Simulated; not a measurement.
# B8Au: what a guessed cell relaxes into, part 2 of 2

The task: take a trial cell of B8Au to zero force and stress.

DFT PBE, scalar-relativistic, plane waves, PAW. Earlier steps stand in the parts before.

## Step 4: Final relaxation

The end of the coarse run is made exact in the group found at a tolerance of 0.06 Å and reduced to its primitive cell.

input.yaml

```yaml
crystal:
  lattice:
    - [4.3476765951, 0.0, 0.0]
    - [0.0, 4.3476765951, 0.0]
    - [0.0, 0.0, 4.3476765951]
  atoms:
    - { symbol: B, position: [0.795714484, 0.795714484, 0.795714484] }
    - { symbol: B, position: [0.204285516, 0.204285516, 0.795714484] }
    - { symbol: B, position: [0.204285516, 0.795714484, 0.204285516] }
    - { symbol: B, position: [0.795714484, 0.204285516, 0.204285516] }
    - { symbol: B, position: [0.795714484, 0.795714484, 0.204285516] }
    - { symbol: B, position: [0.204285516, 0.204285516, 0.204285516] }
    - { symbol: B, position: [0.795714484, 0.204285516, 0.795714484] }
    - { symbol: B, position: [0.204285516, 0.795714484, 0.795714484] }
    - { symbol: Au, position: [0.5, 0.5, 0.5] }
basis:
  ecutwfc: 420
kpoints:
  mp_grid: { grid: [10, 10, 10] }
hamiltonian:
  xc: pbe
scf:
  occupations: { method: gaussian, width: 0.1 }
output:
  forces: true
  stress: true
  eigenvalues: true
  write_density: true
  write_potential: true
  elf: true
  volumetric_format: npy
relax:
  adjacent_minimum: "off"
  f_tol: 0.01
  max_steps: 80
  cell: { stress_tol: 0.05 }
```

Launch:

```
$ dft run input.yaml --threads 1 --pin off --max-ram 2048MiB --backend cpu --events-out ev --progress --plain --runs-dir out
```

The log of the run, cut to the lines that bear on the results:

```text
Warning: RAYON_NUM_THREADS=1 ignored (pool sized by the plan → 1); use --threads N
[...]
Pseudopotentials: kind: paw
Pseudopotential: B, paw, valence charge 3, recommended cutoff 420 eV (normal), B.paw
Pseudopotential: Au, paw, valence charge 19, recommended cutoff 420 eV (normal), Au.paw
Functional definition: PBE
[...]
Crystal: 9 atoms, lattice volume = 82.181 Å³
Basis set: ecut = 420 eV, 1575 PW (Γ), exchange–correlation on 60×60×60 points (8 copies of the dense FFT grid, shifted against one another)
Bands: 31, of which v1, the nominal top of the filled ones, is band 22 counted from 1 (21 counted from 0)
Symmetry: 48 space group operations
Space group: Pm-3m (ITA 221), of the structure as read, at distance tolerance 4.3e-5 Å
k-points: 56 of 1000
[...]
SCF iter   1: F=—  HF=-14386.257649 eV  |F-HF|=—  |Δ(HF+E_count)|=         —  Δρ=1.26e-2  dr2=3.11e-1  ethr=1.77e-3  ⟨swp⟩=7.2  Hψ=8288  notcnv=0  defer=35
[...]
  cell:  # Å, volume = 82.0304 Å³
    - [4.34501818267785, 6.419766481290786e-35, -6.419766481290786e-35]
    - [0.0, 4.34501818267785, 6.419766481290786e-35]
    - [-6.419766481290786e-35, 6.419766481290786e-35, 4.34501818267785]
  atoms:
    - { symbol: B, position: [0.7959545739447695, 0.7959545739447695, 0.7959545739447695] }
    - { symbol: B, position: [0.20404542605523052, 0.20404542605523052, 0.7959545739447695] }
    - { symbol: B, position: [0.20404542605523052, 0.7959545739447695, 0.20404542605523052] }
    - { symbol: B, position: [0.7959545739447695, 0.20404542605523052, 0.20404542605523052] }
    - { symbol: B, position: [0.7959545739447695, 0.7959545739447695, 0.20404542605523052] }
    - { symbol: B, position: [0.20404542605523052, 0.20404542605523052, 0.20404542605523052] }
    - { symbol: B, position: [0.7959545739447695, 0.20404542605523052, 0.7959545739447695] }
    - { symbol: B, position: [0.20404542605523052, 0.7959545739447695, 0.7959545739447695] }
    - { symbol: Au, position: [0.5, 0.5, 0.5] }
```

Run time: 34 s. Hardware: 1 thread of Arm Neoverse V1, shared host; peak memory 0.41 GiB.

Step by step:

| step | E - E(step 1) (eV/cell) | largest force component (eV/Å) | pressure (GPa) | volume (Å³) |
| --- | --- | --- | --- | --- |
| 1 | 0.0000 | 0.0330 | -0.47 | 82.18 |
| 2 | -0.0006 | 0.0171 | -0.20 | 82.09 |
| 3 | -0.0008 | 0.0001 | 0.00 | 82.03 |
| 4 | -0.0006 | 0.0001 | 0.00 | 82.03 |

Step 1 is the start. Step 4 repeats the geometry before it on a plane-wave basis chosen anew for that cell, so its energy need not be comparable with the rows above.

|  | before | after | change |
| --- | --- | --- | --- |
| a (Å) | 4.348 | 4.345 | -0.1 % |
| b (Å) | 4.348 | 4.345 | -0.1 % |
| c (Å) | 4.348 | 4.345 | -0.1 % |
| volume (Å³/atom) | 9.13 | 9.11 | -0.2 % |
| shortest distance (Å) | 1.776 | 1.773 | -0.2 % |
| space group (0.01 Å) | Pm-3m | Pm-3m | same |

Forces and stress were held to the start's 48 operations: a distortion of lower symmetry was not tested.

Density in a lattice plane of the grid's cell (edges 4.35 and 4.35 Å, at 0.204 of the third edge), which holds B.

Ten even steps from '0' (0.13 e/Å³) to '9' (0.78 e/Å³):
```
456799975210001257999765
667899975310001357999876
889876776421012467767898
999853466421112466435899
899864566421112466546899
667766665422122456666776
344555554322122345555544
112233333222222233333221
000111222222222222211100
000001111222222211110000
000111222222222222211100
112233333222222233333221
344555554322122345555544
667766665422122456666776
899864566421112466546899
999853466421112466435899
889876776421012467767898
667899975310001357999876
456799975210001257999765
445789864210001246898754
```
Columns run along the first of these edges and rows up along the second, over one cell in 24 and 20 even steps from the bottom left corner. Atoms in the plane (fractional): B at (0.20, 0.80), B at (0.80, 0.20), B at (0.20, 0.20), B at (0.80, 0.80).

ELF in the same plane.

Values, 12 rows by 12 columns:
```
0.59 0.60 0.59 0.68 0.68 0.41 0.17 0.41 0.68 0.68 0.59 0.60
0.82 0.59 0.09 0.11 0.45 0.48 0.29 0.48 0.45 0.11 0.09 0.59
0.88 0.68 0.11 0.11 0.49 0.52 0.36 0.52 0.49 0.11 0.11 0.68
0.77 0.68 0.45 0.49 0.61 0.45 0.31 0.45 0.61 0.49 0.45 0.68
0.39 0.41 0.48 0.52 0.45 0.30 0.25 0.30 0.45 0.52 0.48 0.41
0.13 0.17 0.29 0.36 0.31 0.25 0.24 0.25 0.31 0.36 0.29 0.17
0.39 0.41 0.48 0.52 0.45 0.30 0.25 0.30 0.45 0.52 0.48 0.41
0.77 0.68 0.45 0.49 0.61 0.45 0.31 0.45 0.61 0.49 0.45 0.68
0.88 0.68 0.11 0.11 0.49 0.52 0.36 0.52 0.49 0.11 0.11 0.68
0.82 0.59 0.09 0.11 0.45 0.48 0.29 0.48 0.45 0.11 0.09 0.59
0.59 0.60 0.59 0.68 0.68 0.41 0.17 0.41 0.68 0.68 0.59 0.60
0.43 0.59 0.82 0.88 0.77 0.39 0.13 0.39 0.77 0.88 0.82 0.59
```
Columns run along the first of these edges and rows up along the second, over one cell in 12 and 12 even steps from the bottom left corner. Atoms in the plane (fractional): B at (0.20, 0.80), B at (0.80, 0.20), B at (0.20, 0.20), B at (0.80, 0.80).

Both are smooth fields of the valence electrons: close to the nuclei they are not physical.

The highest ELF values outside the cores: 0.90 on the B–B line, 0.9 Å from B; 0.72 on the B–Au line, 0.8 Å from B.

## Step 5: Changing settings: ecutwfc 33.1 Ry, ecutrho_ratio 4

input.yaml

```yaml
crystal:
  lattice:
    - [4.3450181827, 0.0, 0.0]
    - [0.0, 4.3450181827, 0.0]
    - [0.0, 0.0, 4.3450181827]
  atoms:
    - { symbol: B, position: [0.7959545739, 0.7959545739, 0.7959545739] }
    - { symbol: B, position: [0.2040454261, 0.2040454261, 0.7959545739] }
    - { symbol: B, position: [0.2040454261, 0.7959545739, 0.2040454261] }
    - { symbol: B, position: [0.7959545739, 0.2040454261, 0.2040454261] }
    - { symbol: B, position: [0.7959545739, 0.7959545739, 0.2040454261] }
    - { symbol: B, position: [0.2040454261, 0.2040454261, 0.2040454261] }
    - { symbol: B, position: [0.7959545739, 0.2040454261, 0.7959545739] }
    - { symbol: B, position: [0.2040454261, 0.7959545739, 0.7959545739] }
    - { symbol: Au, position: [0.5, 0.5, 0.5] }
basis:
  ecutwfc: "33.1 Ry"
  ecutrho_ratio: 4
kpoints:
  mp_grid: { grid: [10, 10, 10] }
hamiltonian:
  xc: pbe
scf:
  occupations: { method: gaussian, width: 0.1 }
output:
  forces: true
  eigenvalues: true
  stress: true
```

Launch:

```
$ dft run input.yaml --threads 1 --pin off --max-ram 2048MiB --backend cpu --events-out ev --progress --plain --runs-dir out
```

The log of the run, cut to the lines that bear on the results:

```text
Warning: RAYON_NUM_THREADS=1 ignored (pool sized by the plan → 1); use --threads N
[...]
Pseudopotentials: kind: paw
Pseudopotential: B, paw, valence charge 3, recommended cutoff 420 eV (normal), B.paw
Pseudopotential: Au, paw, valence charge 19, recommended cutoff 420 eV (normal), Au.paw
Functional definition: PBE
[...]
Crystal: 9 atoms, lattice volume = 82.030 Å³
Basis set: ecut = 450.3484423711014 eV, 1791 PW (Γ), exchange–correlation on 64×64×64 points (8 copies of the dense FFT grid, shifted against one another)
Bands: 31, of which v1, the nominal top of the filled ones, is band 22 counted from 1 (21 counted from 0)
Symmetry: 48 space group operations
Space group: Pm-3m (ITA 221), of the structure as read, at distance tolerance 4.3e-5 Å
k-points: 56 of 1000
[...]
SCF converged after 7 iterations
Free energy (F): -14386.196537 eV
[...]
E sigma→0 (E₀):  -14386.185199 eV
Entropy (-TS):   -0.022676 eV (-2.520 meV/atom)
Fermi energy:    10.696271 eV
[...]
--- Forces (eV/Å), atoms counted from 1 ---
  atom   1  B      0.00057325     0.00057325     0.00057325
  atom   2  B     -0.00057325    -0.00057325     0.00057325
  atom   3  B     -0.00057325     0.00057325    -0.00057325
  atom   4  B      0.00057325    -0.00057325    -0.00057325
  atom   5  B      0.00057325     0.00057325    -0.00057325
  atom   6  B     -0.00057325    -0.00057325    -0.00057325
  atom   7  B      0.00057325    -0.00057325     0.00057325
  atom   8  B     -0.00057325     0.00057325     0.00057325
[...]
--- Stress (GPa, compression-positive) ---
       -0.019130      -0.000000       0.000000
        0.000000      -0.019130       0.000000
        0.000000      -0.000000      -0.019130
  P = ⅓ Tr σ = -0.0191 GPa (-0.191 kbar)
--- Band table (eV; the first three rows and the last of 56) ---
[...]
```

Wall time 8.6 s (1 thread of Arm Neoverse V1, shared host); peak memory 0.4 GiB.

| run | ending | energy change | pressure (GPa) | gap (eV) | force (eV/Å) | cycles | time |
| --- | --- | --- | --- | --- | --- | --- | --- |
| step 4 | converged | 0 | 0.0 | 0.00 | 0.00 | - | 34 s |
| variant | converged | -0.9 meV/atom | 0.0 | 0.00 | 0.00 | 7 | 8.6 s |

Changing the cutoff and numerical grids moves the energy by -0.9 meV/atom.

## Step 6: What came out

The summary covers parts 1 to 2. Changes of volume or cell count from the first structure of part 1.

| quantity | value |
| --- | --- |
| symmetry at the end (tolerance 0.05 Å) | space group Pm-3m (No. 221) |
| conventional cell | a = 4.345 Å, b = 4.345 Å, c = 4.345 Å, α = 90.00°, β = 90.00°, γ = 90.00° |
| volume | 9.11 Å³/atom |
| energy over the elements | +1.16 eV/atom |
| gap on the mesh | none (metal) |

In words: The space group Pm-3m (No. 221) is kept, and the volume per atom grows by 15.1 % from the first guess. With a positive formation energy it can't be a ground state. No finished test with a distortion of lower symmetry is shown, so the end may be a saddle point. The runs treat Au without spin-orbit coupling. Where forces pass 15 eV/Å atoms stand far too close, the PAW spheres overlap strongly and those numbers are rough.
